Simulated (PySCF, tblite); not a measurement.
# C3H9FSe2Si2: geometry, infrared bands and NMR shifts

Aim: predict the infrared bands and NMR shifts of C3H9FSe2Si2 (`F/C(=C\C[SiH3])[Se][SiH2][SeH]`).

The runs use tblite 0.8.0 and PySCF 2.14.0, with density-fitted response routines of our own; the level of theory stands in each step. All values are computed, except where a source is named. Atoms count from 0, in the outputs and in this text.

## 1. Starting geometry

17 atoms, charge 0, multiplicity 1; geometry from: force field or distance geometry start.

Bonds of the start (Å): F0–C1 1.36, C1–C2 1.32, C2–C3 1.51, C3–Si4 1.88, C1–Se5 1.92, Se5–Si6 2.29, Si6–Se7 2.28, C2–H8 1.09, C3–H9 1.12, C3–H10 1.10, Si4–H11 1.47, Si4–H12 1.48, Si4–H13 1.48, Si6–H14 1.47, Si6–H15 1.49, Se7–H16 1.54.

## 2. Optimising the geometry with GFN2-xTB

The job: settings as JSON, then the geometry in Å.

```
{"job": {"kind": "relax", "xc": "GFN2-xTB", "basis": "xTB"}, "charge": 0, "multiplicity": 1}
F     -0.883300    -1.808600     0.984700
C     -0.233900    -1.462200    -0.162200
C     -0.697500    -0.524400    -0.968700
C     -1.975100     0.235300    -0.687600
Si    -1.691000     1.506500     0.666500
Se     1.411700    -2.365300    -0.575100
Si     2.599100    -0.855300     0.668200
Se     2.500800     1.206700    -0.297100
H     -0.165000    -0.294100    -1.886800
H     -2.782900    -0.474000    -0.365600
H     -2.308300     0.756600    -1.597800
H     -1.250400     0.843500     1.896900
H     -2.947600     2.236000     0.923400
H     -0.651000     2.453700     0.213700
H      3.999200    -1.279200     0.750600
H      2.029000    -0.788200     2.039400
H      3.039100     0.625100    -1.612600
```

Started as:

```bash
OMP_NUM_THREADS=1 python probes_run.py task.json out
```

One launch serves the whole session: the jobs run in the order shown.

Standard output:

```text
step      E/eV     max force
  0    -695.70173    1.278
  1    -695.79462    0.839
  2    -695.84687    0.674
  3    -695.85919    0.397
  4    -695.86833    0.204
  5    -695.87460    0.248
  6    -695.88120    0.324
  7    -695.88650    0.237
  8    -695.89004    0.125
  9    -695.89280    0.133
 10    -695.89516    0.141
 11    -695.89717    0.126
 12    -695.89876    0.093
 13    -695.90017    0.094
 14    -695.90158    0.109
 15    -695.90288    0.084
 16    -695.90401    0.074
 17    -695.90510    0.077
 18    -695.90616    0.082
 19    -695.90703    0.068
 20    -695.90765    0.056
 21    -695.90816    0.049
 22    -695.90868    0.055
 23    -695.90917    0.054
 24    -695.90952    0.042
 25    -695.90978    0.052
 26    -695.91009    0.052
 27    -695.91057    0.056
 28    -695.91115    0.066
 29    -695.91164    0.064
 30    -695.91199    0.047
 31    -695.91232    0.051
 32    -695.91283    0.080
 33    -695.91350    0.086
 34    -695.91411    0.060
 35    -695.91453    0.042
 36    -695.91485    0.049
 37    -695.91521    0.075
 38    -695.91564    0.079
 39    -695.91604    0.052
 40    -695.91636    0.047
 41    -695.91665    0.042
 42    -695.91695    0.063
 43    -695.91723    0.059
 44    -695.91743    0.038
 45    -695.91759    0.032
 46    -695.91777    0.041
 47    -695.91801    0.059
 48    -695.91829    0.068
 49    -695.91857    0.064
 50    -695.91880    0.052
 51    -695.91900    0.037
 52    -695.91918    0.040
 53    -695.91936    0.041
 54    -695.91954    0.038
 55    -695.91970    0.038
 56    -695.91985    0.033
 57    -695.91999    0.034
 58    -695.92016    0.047
 59    -695.92042    0.063
 60    -695.92076    0.065
 61    -695.92108    0.046
 62    -695.92126    0.030
 63    -695.92139    0.043
 64    -695.92159    0.056
 65    -695.92179    0.050
 66    -695.92193    0.030
 67    -695.92200    0.022
 68    -695.92205    0.019
 69    -695.92211    0.024
 70    -695.92219    0.021
 71    -695.92226    0.020
 72    -695.92232    0.017
 73    -695.92238    0.019
 74    -695.92245    0.021
 75    -695.92252    0.022
 76    -695.92259    0.023
 77    -695.92267    0.022
 78    -695.92277    0.028
 79    -695.92286    0.023
 80    -695.92292    0.013
 81    -695.92294    0.011
 82    -695.92296    0.012
 83    -695.92299    0.017
 84    -695.92303    0.017
 85    -695.92307    0.012
 86    -695.92310    0.011
 87    -695.92312    0.016
 88    -695.92316    0.020
 89    -695.92320    0.019
 90    -695.92326    0.017
 91    -695.92331    0.021
 92    -695.92337    0.022
 93    -695.92345    0.030
 94    -695.92357    0.035
 95    -695.92370    0.026
 96    -695.92380    0.025
 97    -695.92391    0.027
 98    -695.92403    0.032
 99    -695.92421    0.036
100    -695.92446    0.043
101    -695.92478    0.053
102    -695.92517    0.052
103    -695.92562    0.052
104    -695.92615    0.058
105    -695.92656    0.060
106    -695.92659    0.095
107    -695.92722    0.066
108    -695.92750    0.056
109    -695.92805    0.050
110    -695.92851    0.077
111    -695.92906    0.075
112    -695.92942    0.046
113    -695.92966    0.023
114    -695.92974    0.025
115    -695.92982    0.019
116    -695.92995    0.022
117    -695.93005    0.023
118    -695.93019    0.022
119    -695.93027    0.016
120    -695.93031    0.012
121    -695.93034    0.014
122    -695.93038    0.013
123    -695.93042    0.015
124    -695.93047    0.018
125    -695.93052    0.018
126    -695.93057    0.020
127    -695.93062    0.014
128    -695.93065    0.012
129    -695.93068    0.011
130    -695.93072    0.016
131    -695.93077    0.021
132    -695.93085    0.023
133    -695.93094    0.022
134    -695.93105    0.023
135    -695.93119    0.030
136    -695.93142    0.037
137    -695.93180    0.057
138    -695.93230    0.074
139    -695.93271    0.059
140    -695.93239    0.103
141    -695.93337    0.034
142    -695.93356    0.035
143    -695.93404    0.039
144    -695.93430    0.037
145    -695.93453    0.036
146    -695.93475    0.033
147    -695.93500    0.039
148    -695.93525    0.036
149    -695.93540    0.032
150    -695.93548    0.016
151    -695.93553    0.014
152    -695.93556    0.014
153    -695.93559    0.014
154    -695.93562    0.011
155    -695.93564    0.011
156    -695.93566    0.012
157    -695.93569    0.009
```

Hardware: 1 thread of Intel Xeon Platinum 8175M at 2.50GHz, shared host.

Step by step: (not every step is listed)

```tsv
step	energy from step 0 (eV)	largest force (eV/Å)
0	0.0000	1.2779
1	-0.0929	0.8388
2	-0.1451	0.6739
3	-0.1575	0.3969
4	-0.1666	0.2037
5	-0.1729	0.2480
6	-0.1795	0.3235
7	-0.1848	0.2373
8	-0.1883	0.1249
22	-0.2070	0.0553
36	-0.2131	0.0491
50	-0.2171	0.0519
64	-0.2199	0.0563
78	-0.2210	0.0285
92	-0.2216	0.0225
106	-0.2249	0.0952
120	-0.2286	0.0124
134	-0.2293	0.0233
148	-0.2335	0.0361
152	-0.2338	0.0145
153	-0.2339	0.0140
154	-0.2339	0.0110
155	-0.2339	0.0112
156	-0.2339	0.0116
157	-0.2340	0.0090
```

Close pairs (by a distance rule), those that changed most:

```tsv
bond	before (Å)	after (Å)	change (Å)
Se7–H16	1.536	1.436	-0.100
C3–Si4	1.879	1.921	+0.042
C2–C3	1.513	1.480	-0.033
C3–H9	1.122	1.089	-0.033
Si6–H15	1.487	1.455	-0.031
Si4–H13	1.478	1.462	-0.015
Si6–Se7	2.279	2.293	+0.015
Si4–H12	1.476	1.462	-0.014
```

The end geometry stands in the next job.

## 3. Harmonic vibrations with GFN2-xTB

The job: settings as JSON, then the geometry in Å.

```
{"job": {"kind": "ir", "xc": "GFN2-xTB", "basis": "xTB"}, "charge": 0, "multiplicity": 1}
F     -0.577292    -1.877972     0.877879
C     -0.175289    -1.436472    -0.334911
C     -0.873878    -0.542335    -1.018539
C     -2.106194     0.111218    -0.524553
Si    -1.651838     1.754047     0.361472
Se     1.488340    -2.210040    -0.876710
Si     2.698131    -1.122231     0.738834
Se     2.598037     1.155487     0.490259
H     -0.480510    -0.232852    -1.975239
H     -2.621910    -0.539893     0.180494
H     -2.778551     0.311885    -1.357111
H     -0.839386     1.433827     1.533108
H     -2.902423     2.404291     0.749702
H     -0.897254     2.585451    -0.575455
H      4.064242    -1.598118     0.573163
H      2.122749    -1.353603     2.055583
H      2.926028     1.169339    -0.907887
```

Standard output:

```text
mode    cm-1     km/mol
  1      12.5      1.13
  2      28.3      1.59
  3      46.5      0.85
  4      57.2      2.20
  5      71.7      7.20
  6      78.6      7.59
  7     121.0      3.88
  8     124.3      2.89
  9     194.3      1.07
 10     267.4      4.51
 11     293.7      4.92
 12     318.9     27.13
 13     333.8      2.58
 14     385.6     74.23
 15     405.9     20.58
 16     460.6      0.65
 17     510.9     29.11
 18     539.6     36.98
 19     548.1     41.93
 20     591.7    124.67
 21     660.7    157.58
 22     671.6    188.04
 23     711.5     39.71
 24     717.0    222.06
 25     765.2    104.57
 26     777.2    182.70
 27     781.5    431.76
 28     817.4     86.38
 29     843.2     35.47
 30     973.9    109.83
 31    1063.3     40.19
 32    1154.0     31.56
 33    1188.2     63.69
 34    1262.7     12.35
 35    1460.8      2.79
 36    1677.0     29.62
 37    2080.8    264.88
 38    2280.2    177.61
 39    2282.1    414.57
 40    2288.1    268.97
 41    2307.3    126.86
 42    2322.2    233.44
 43    2996.9     26.46
 44    2999.9     16.92
 45    3085.1     16.85
```

Hardware: 1 thread of Intel Xeon Platinum 8175M at 2.50GHz, shared host.

The strongest bands and the atoms that carry them (share of the mass-weighted mode):

```tsv
cm⁻¹	km/mol	atoms
672	188.0	H15 25 %, H14 16 %, C1 10 %, H16 10 %
717	222.1	H15 54 %, H14 40 %
777	182.7	H11 55 %, H13 35 %
782	431.8	H12 33 %, H13 31 %, H11 25 %
2081	264.9	H16 99 %
2282	414.6	H12 85 %
2288	269.0	H11 94 %
2322	233.4	H15 81 %, H14 15 %
```

## 4. Nuclear shieldings: PBE0/pcSseg-1

Same as in step 3 but for these lines:

```diff
@@ -1,2 +1,2 @@
-{"job": {"kind": "ir", "xc": "GFN2-xTB", "basis": "xTB"}, "charge": 0, "multiplicity": 1}
+{"job": {"kind": "nmr", "xc": "PBE0", "basis": "pcSseg-1"}, "charge": 0, "multiplicity": 1}
 F     -0.577292    -1.877972     0.877879
```

Level: GIAO PBE0/pcSseg-1 NMR shielding, non-relativistic, gas phase.

Standard output:

```text
coarse grid: 70576 points
cycle   1  E = -5600.0031191755  dE = -1.268e+00  |g| = 1.047e+00  |ddm| = 4.102e+00
cycle   2  E = -5599.9567996248  dE =  4.632e-02  |g| = 8.818e-01  |ddm| = 9.783e-01
cycle   3  E = -5600.0547393412  dE = -9.794e-02  |g| = 3.309e-01  |ddm| = 8.183e-01
cycle   4  E = -5600.0780563855  dE = -2.332e-02  |g| = 8.116e-02  |ddm| = 3.107e-01
cycle   5  E = -5600.0792800555  dE = -1.224e-03  |g| = 2.777e-02  |ddm| = 9.188e-02
cycle   6  E = -5600.0794253909  dE = -1.453e-04  |g| = 4.556e-03  |ddm| = 2.753e-02
cycle   7  E = -5600.0794286114  dE = -3.221e-06  |g| = 1.644e-03  |ddm| = 6.049e-03
final grid: 143576 points
cycle   8  E = -5600.0794360881  dE =  6.715e-07  |g| = 2.366e-03  |ddm| = 4.709e-03
cycle   9  E = -5600.0794343451  dE =  1.743e-06  |g| = 3.552e-03  |ddm| = 6.261e-03
cycle  10  E = -5600.0794376004  dE = -3.255e-06  |g| = 2.625e-04  |ddm| = 3.649e-03
cycle  11  E = -5600.0794376125  dE = -1.214e-08  |g| = 2.893e-05  |ddm| = 2.530e-04
cycle  12  E = -5600.0794376126  dE = -1.328e-10  |g| = 1.118e-05  |ddm| = 4.089e-05
converged SCF energy = -5600.0794376126

GIAO shielding tensors (ppm)
atom      isotropic    diamagn.    paramagn.     s11        s22        s33       span
  0 F      257.463     478.521    -221.058    179.236    268.430    324.722    145.486
  1 C       28.863     252.259    -223.396    -49.298     49.052     86.834    136.132
  2 C       57.781     262.944    -205.164    -55.512     90.141    138.712    194.224
  3 C      173.987     252.333     -78.347    152.562    178.563    190.835     38.273
  4 Si     418.132     879.903    -461.771    391.557    414.830    448.009     56.452
  5 Se    1663.678    3001.444   -1337.766   1187.603   1596.269   2207.162   1019.559
  6 Si     361.545     877.836    -516.291    260.231    408.418    415.987    155.756
  7 Se    2148.543    3003.075    -854.531   1812.380   2065.368   2567.882    755.502
  8 H       26.023      35.232      -9.209     22.633     24.401     31.033      8.400
  9 H       29.258      30.958      -1.700     24.510     29.258     34.007      9.497
 10 H       30.252      29.642       0.610     25.020     27.768     37.968     12.948
 11 H       27.631      30.273      -2.642     24.486     27.768     30.638      6.151
 12 H       27.635      28.923      -1.289     23.957     24.919     34.027     10.070
 13 H       27.761      30.089      -2.329     24.696     27.110     31.475      6.779
 14 H       26.016      26.697      -0.681     20.191     24.767     33.089     12.898
 15 H       25.989      28.193      -2.204     21.288     24.644     32.034     10.746
 16 H       31.449      31.516      -0.066     22.195     26.102     46.051     23.856
```

It took 86 s on 1 thread of Intel Xeon Platinum 8175M at 2.50GHz, shared host; peak memory 1.1 GiB.

The references, computed at this level on geometries of the same kind, shield at (ppm): 1H TMS 31.72, 13C TMS 186.9, 29Si TMS 349.2, 19F CFCl3 170.9, 77Se Me2Se 1758. Their shielding less the atom's gives the shift. The references are single molecules in the gas phase, so shifts against H2O, NH3, PH3, H3PO4 or CFCl3 are not on the usual liquid scales and can be off by tens of ppm. Atoms listed in one row are averaged.

```tsv
atoms	environment	σ (ppm)	δ (ppm)
C1	fully substituted alkene carbon	28.9	158.1
C2	alkene CH	57.8	129.1
C3	allylic sp3 CH2 bonded to Si	174.0	12.9
H14, H15	hydrogen on a silicon bonded to 2 Se	26.00	5.71
H8	hydrogen on an alkene CH	26.02	5.69
H11, H12, H13	hydrogen on a silicon bonded to C	27.68	4.04
H9, H10	hydrogen on an allylic sp3 CH2 bonded to Si	29.76	1.96
H16	hydrogen on a selenium bonded to Si	31.45	0.27
F0	vinylic fluorine	257.5	-86.5
Si6	silicon bonded to 2 Se, 2 H	361.5	-12.4
Si4	silicon bonded to C, 3 H	418.1	-69.0
Se5	selenium bonded to C, Si	1664	95
Se7	selenium bonded to Si, H	2149	-390
```

Charges from the same density, by scheme (e):

```tsv
atoms	Mulliken	IAO	Hirshfeld	ESP fit
F0	-0.27	-0.27	-0.08	-0.13
C1	0.16	0.11	0.03	0.00
C2	-0.20	-0.18	-0.07	-0.05
C3	-0.47	-0.53	-0.15	-0.23
Si4	0.52	0.62	0.31	0.35
Se5	-0.26	-0.04	-0.03	-0.09
Si6	0.64	0.50	0.25	0.11
Se7	-0.40	-0.22	-0.07	-0.24
```

Mayer bond orders: F0–C1 0.92, C1–C2 1.71, C2–C3 1.05, C3–Si4 0.88, C1–Se5 1.04, Se5–Si6 0.90, Si6–Se7 0.97.

## 5. What came out

| quantity | value |
| --- | --- |
| strongest single infrared mode (GFN2-xTB) | 782 cm⁻¹, 432 km/mol |
| zero-point energy (GFN2-xTB) | 62.3 kcal/mol |
| 13C shifts against TMS (PBE0/pcSseg-1) | 158.1, 129.1, 12.9 ppm |
| 1H shifts against TMS (PBE0/pcSseg-1, means over atoms taken as alike) | 5.71, 5.69, 4.04, 1.96, 0.27 ppm |
| 19F shifts against CFCl3 (PBE0/pcSseg-1) | -86.5 ppm |
| 29Si shifts against TMS (PBE0/pcSseg-1) | -12.4, -69.0 ppm |
| 77Se shifts against Me2Se (PBE0/pcSseg-1) | 95, -390 ppm |

In words: Over 157 steps the energy fell by 0.234 eV; of the close pairs, Se7–H16 changed most, 1.536 to 1.436 Å. All 45 modes are real, so the xTB geometry is a minimum. The strongest single mode, at 782 cm⁻¹, is spread over several atoms, H12, H13, H11 among them. Unscaled tight-binding wavenumbers are off by several per cent, some by more. Its intensities can rank the bands wrongly. At PBE0/pcSseg-1: Shielding is most anisotropic at Se5 (span 1020 ppm, paramagnetic term -1338 ppm). Spin-orbit coupling is left out, which matters for shieldings and couplings at and beside the heavy atoms.
